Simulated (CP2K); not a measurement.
# BHOF2 (difluorohydroxyborane): HF/STO-3G

Aim: the vertical ionisation energy of BHOF2 (difluorohydroxyborane) at HF/STO-3G, from 2 runs. 

The calculation is run with CP2K 2026.2.

4 further runs of the same task are left out: 4 set aside as unsound or not needed.

## Step 1: The system as given

The species is BHOF2 (5 atoms), meant as a singlet with charge 0. As SMILES, `OB(F)F`. Geometry: relaxed at PBE0-D4/def2-TZVP.

Bond lengths: O1–B2 1.345 Å, B2–F3 1.317 Å, B2–F4 1.327 Å, O1–H5 0.960 Å. Angles: O1–B2–F3 119.5°, O1–B2–F4 122.2°, F3–B2–F4 118.3°, B2–O1–H5 113.5°.

## Step 2: The energy at HF/STO-3G

File molecule.inp:

```
&GLOBAL
   PROJECT_NAME molecule
   RUN_TYPE ENERGY
   PRINT_LEVEL MEDIUM
&END GLOBAL
&FORCE_EVAL
   METHOD QUICKSTEP
   &DFT
      BASIS_SET_FILE_NAME ./sto_3g.basis
      POTENTIAL_FILE_NAME POTENTIAL
      &QS
         METHOD GAPW
         EPS_DEFAULT 1.0E-10
      &END QS
      # real-space grids
      &MGRID
         CUTOFF 280
         REL_CUTOFF 50
         NGRIDS 4
      &END MGRID
      &POISSON
         PERIODIC NONE
         POISSON_SOLVER MULTIPOLE
      &END POISSON
      # SCF settings
      &SCF
         SCF_GUESS ATOMIC
         EPS_SCF 1.0E-07
         MAX_SCF 150
         ADDED_MOS 10
         &DIAGONALIZATION
            ALGORITHM STANDARD
         &END DIAGONALIZATION
         &MIXING
            METHOD DIRECT_P_MIXING
            ALPHA 0.4
         &END MIXING
      &END SCF
      # exchange and correlation
      &XC
         &XC_FUNCTIONAL NONE
         &END XC_FUNCTIONAL
         &HF
            FRACTION 1
            &SCREENING
               EPS_SCHWARZ 1.0E-10
            &END SCREENING
            &MEMORY
               MAX_MEMORY 1050
            &END MEMORY
         &END HF
      &END XC
      # extra output
      &PRINT
         &MOMENTS
            PERIODIC F
            REFERENCE COM
            MAX_MOMENT 1
         &END MOMENTS
         &MO ON
            ENERGIES T
            OCCUPATION_NUMBERS T
            NDIGITS 6
            &EACH
               QS_SCF 0
            &END EACH
            ADD_LAST NUMERIC
         &END MO
         &LOWDIN ON
         &END LOWDIN
         &HIRSHFELD OFF
         &END HIRSHFELD
      &END PRINT
   &END DFT
   &SUBSYS
      # vacuum box
      &CELL
         ABC 8.2 9.4 8.9
         PERIODIC NONE
      &END CELL
      &COORD
         O      0.038630     1.000750     0.174310
         B      0.105760    -0.342460     0.137210
         F      0.731030    -0.986880     1.100700
         F     -0.439530    -1.051930    -0.843330
         H     -0.435890     1.380520    -0.568880
      &END COORD
      &TOPOLOGY
         &CENTER_COORDINATES
         &END CENTER_COORDINATES
      &END TOPOLOGY
      &KIND O
         BASIS_SET STO-3G
         POTENTIAL ALL
         LEBEDEV_GRID 194
         RADIAL_GRID 100
      &END KIND
      &KIND B
         BASIS_SET STO-3G
         POTENTIAL ALL
         LEBEDEV_GRID 194
         RADIAL_GRID 100
      &END KIND
      &KIND F
         BASIS_SET STO-3G
         POTENTIAL ALL
         LEBEDEV_GRID 194
         RADIAL_GRID 100
      &END KIND
      &KIND H
         BASIS_SET STO-3G
         POTENTIAL ALL
         LEBEDEV_GRID 194
         RADIAL_GRID 100
      &END KIND
   &END SUBSYS
&END FORCE_EVAL
```

Started as:

```console
$ OMP_NUM_THREADS=1 cp2k.psmp molecule.inp > molecule.out
```

Standard output:

```text
CP2K| version string:                                       CP2K version 2026.2
[...]
 GLOBAL| Method name                                                        CP2K
[...]
 GLOBAL| Run type                                                         ENERGY
[...]
 *** WARNING in qs_environment.F:2210 :: More added MOs requested than     ***
 *** available. The full set of unoccupied MOs will be used. Use           ***
 *** 'ADDED_MOS -1' to always use all available MOs and to get rid of this ***
[...]
 DFT| Spin restricted Kohn-Sham (RKS) calculation                            RKS
 DFT| Multiplicity                                                             1
[...]
 DFT| Charge                                                                   0
[...]
 QS| Method:                                                                GAPW
[...]
 QS| Density cutoff [a.u.]:                                                140.0
[...]
 QS| Relative density cutoff [a.u.]:                                        25.0
[...]
                             - Atoms:                                          5
[...]
                             - Spherical basis functions:                     21
[...]
 Number of electrons:                                                         32
[...]
     1 P_Mix/Diag. 0.40E+00    0.5     1.66570400      -294.8026567411 -2.95E+02
[...]
    16 DIIS/Diag.  0.62E-07    0.1     0.00000003      -295.0391167249 -3.98E-13
  *** SCF run converged in    16 steps ***
[...]
  Overlap energy of the core charge distribution:               0.00001552375915
  Self energy of the core charge distribution:               -299.69971136514124
  Core Hamiltonian energy:                                    -18.24857510712019
  Hartree energy:                                              73.08858562569782
  Exchange-correlation energy:                                  0.00000000000000
  Hartree-Fock Exchange energy:                               -33.24880959502042
[...]
                     Mulliken Population Analysis
 #  Atom  Element  Kind  Atomic population                           Net charge
       1     O        1          8.394208                             -0.394208
       2     B        2          4.375565                              0.624435
       3     F        3          9.219263                             -0.219263
       4     F        3          9.231184                             -0.231184
       5     H        4          0.779780                              0.220220
 # Total charge                             32.000000                 -0.000000
[...]
  Dipole moment [Debye]
    X= -0.7481335E+00 Y=  0.7655932E+00 Z= -0.1152333E+01  Total=      1.5728026
 ENERGY| Total FORCE_EVAL ( QS ) energy [hartree]           -295.039116724947121
[...]
```

Wall time 3.3 s (1 thread of Arm Neoverse V2, shared host); peak memory 0.4 GiB.

## Step 3: The doublet cation

File calc.inp:

```
&GLOBAL
    PROJECT calc
    RUN_TYPE ENERGY
    PRINT_LEVEL MEDIUM
&END GLOBAL
&FORCE_EVAL
    METHOD QUICKSTEP
    &DFT
        BASIS_SET_FILE_NAME ./sto_3g.basis
        POTENTIAL_FILE_NAME POTENTIAL
        CHARGE 1
        MULTIPLICITY 2
        UKS T
        # Quickstep
        &QS
            METHOD GAPW
            EPS_DEFAULT 1.0E-10
        &END QS
        # real-space grids
        &MGRID
            CUTOFF 280
            REL_CUTOFF 50
            NGRIDS 4
        &END MGRID
        &POISSON
            PERIODIC NONE
            POISSON_SOLVER MULTIPOLE
        &END POISSON
        # self-consistent field
        &SCF
            SCF_GUESS ATOMIC
            EPS_SCF 1.0E-07
            MAX_SCF 100
            ADDED_MOS 3
            &DIAGONALIZATION
                ALGORITHM STANDARD
            &END DIAGONALIZATION
            &MIXING
                METHOD DIRECT_P_MIXING
                ALPHA 0.4
            &END MIXING
        &END SCF
        # exchange and correlation
        &XC
            &XC_FUNCTIONAL NONE
            &END XC_FUNCTIONAL
            &HF
                FRACTION 1
                &SCREENING
                    EPS_SCHWARZ 1.0E-10
                &END SCREENING
                &MEMORY
                    MAX_MEMORY 1050
                &END MEMORY
            &END HF
        &END XC
        # extra output
        &PRINT
            &MOMENTS
                PERIODIC F
                REFERENCE COM
                MAX_MOMENT 1
            &END MOMENTS
            &MO ON
                ENERGIES T
                OCCUPATION_NUMBERS T
                NDIGITS 6
                &EACH
                    QS_SCF 0
                &END EACH
                ADD_LAST NUMERIC
            &END MO
            &LOWDIN ON
            &END LOWDIN
            &HIRSHFELD OFF
            &END HIRSHFELD
        &END PRINT
    &END DFT
    # structure
    &SUBSYS
        # box in angstrom
        &CELL
            ABC 8.2 9.4 8.9
            PERIODIC NONE
        &END CELL
        &COORD
            O      0.038630     1.000750     0.174310
            B      0.105760    -0.342460     0.137210
            F      0.731030    -0.986880     1.100700
            F     -0.439530    -1.051930    -0.843330
            H     -0.435890     1.380520    -0.568880
        &END COORD
        &TOPOLOGY
            &CENTER_COORDINATES
            &END CENTER_COORDINATES
        &END TOPOLOGY
        &KIND O
            BASIS_SET STO-3G
            POTENTIAL ALL
            LEBEDEV_GRID 194
            RADIAL_GRID 100
        &END KIND
        &KIND B
            BASIS_SET STO-3G
            POTENTIAL ALL
            LEBEDEV_GRID 194
            RADIAL_GRID 100
        &END KIND
        &KIND F
            BASIS_SET STO-3G
            POTENTIAL ALL
            LEBEDEV_GRID 194
            RADIAL_GRID 100
        &END KIND
        &KIND H
            BASIS_SET STO-3G
            POTENTIAL ALL
            LEBEDEV_GRID 194
            RADIAL_GRID 100
        &END KIND
    &END SUBSYS
&END FORCE_EVAL
```

Started as:

```console
$ OMP_NUM_THREADS=1 cp2k.psmp calc.inp > calc.out
```

Standard output:

```text
CP2K| version string:                                       CP2K version 2026.2
[...]
 GLOBAL| Method name                                                        CP2K
[...]
 GLOBAL| Run type                                                         ENERGY
[...]
 DFT| Spin unrestricted (spin-polarized) Kohn-Sham calculation               UKS
 DFT| Multiplicity                                                             2
[...]
 DFT| Charge                                                                   1
[...]
 QS| Method:                                                                GAPW
[...]
 QS| Density cutoff [a.u.]:                                                140.0
[...]
 QS| Relative density cutoff [a.u.]:                                        25.0
[...]
                             - Atoms:                                          5
[...]
                             - Spherical basis functions:                     21
[...]
 Number of electrons:                                                         16
[...]
     1 P_Mix/Diag. 0.40E+00    0.5     0.85821868      -289.0781380122 -2.89E+02
[...]
    33 DIIS/Diag.  0.25E-06    0.2     0.00000007      -294.7014229480  1.42E-12
  *** SCF run converged in    33 steps ***
[...]
  Overlap energy of the core charge distribution:               0.00001552375915
  Self energy of the core charge distribution:               -299.69971136514124
  Core Hamiltonian energy:                                    -20.08086203582309
  Hartree energy:                                              75.05813288275171
  Exchange-correlation energy:                                  0.00000000000000
  Hartree-Fock Exchange energy:                               -32.61336704243097
[...]
  Ideal and single determinant S**2 :                    0.750000       0.759880
[...]
                     Mulliken Population Analysis
 #  Atom  Element  Kind  Atomic population (alpha,beta) Net charge  Spin moment
       1     O        1         4.522608     3.470597     0.006794     1.052011
       2     B        2         2.064023     2.181294     0.754683    -0.117271
       3     F        3         4.581363     4.504582    -0.085945     0.076780
       4     F        3         4.576022     4.531628    -0.107649     0.044394
       5     H        4         0.255984     0.311899     0.432117    -0.055915
 # Total charge and spin       16.000000    15.000000     1.000000     1.000000
[...]
  Dipole moment [Debye]
    X= -0.1315734E+01 Y=  0.5050876E+01 Z= -0.1615523E+01  Total=      5.4637369
 ENERGY| Total FORCE_EVAL ( QS ) energy [hartree]           -294.701422947986487
[...]
```

Run time: 8.4 s. Hardware: 1 thread of Arm Neoverse V2, shared host; peak memory 0.42 GiB.

## Step 4: Summary of results

At HF/STO-3G:

| quantity | value |
| --- | --- |
| singlet BHOF2: total energy | -295.03912 Eh |
| singlet BHOF2: dipole moment | 1.57 D |
| singlet BHOF2: HOMO energy | -11.30 eV |
| singlet BHOF2: LUMO energy | 9.88 eV |
| singlet BHOF2: HOMO–LUMO gap | 21.17 eV |
| doublet cation: total energy | -294.70142 Eh |
| doublet cation: HOMO energy (highest over α and β) | -19.66 eV |
| doublet cation: LUMO energy (lowest over α and β) | -7.43 eV |
| doublet cation: ⟨S²⟩ | 0.760 |
| vertical ionisation energy (to the doublet cation) | 9.189 eV |

In words: Removing an electron at fixed nuclei costs 9.19 eV (212 kcal/mol). The negative HOMO energy of the first species, 11.30 eV, lies 2.11 eV above that difference. In a minimal basis such a difference can be off by several eV, whatever the method.
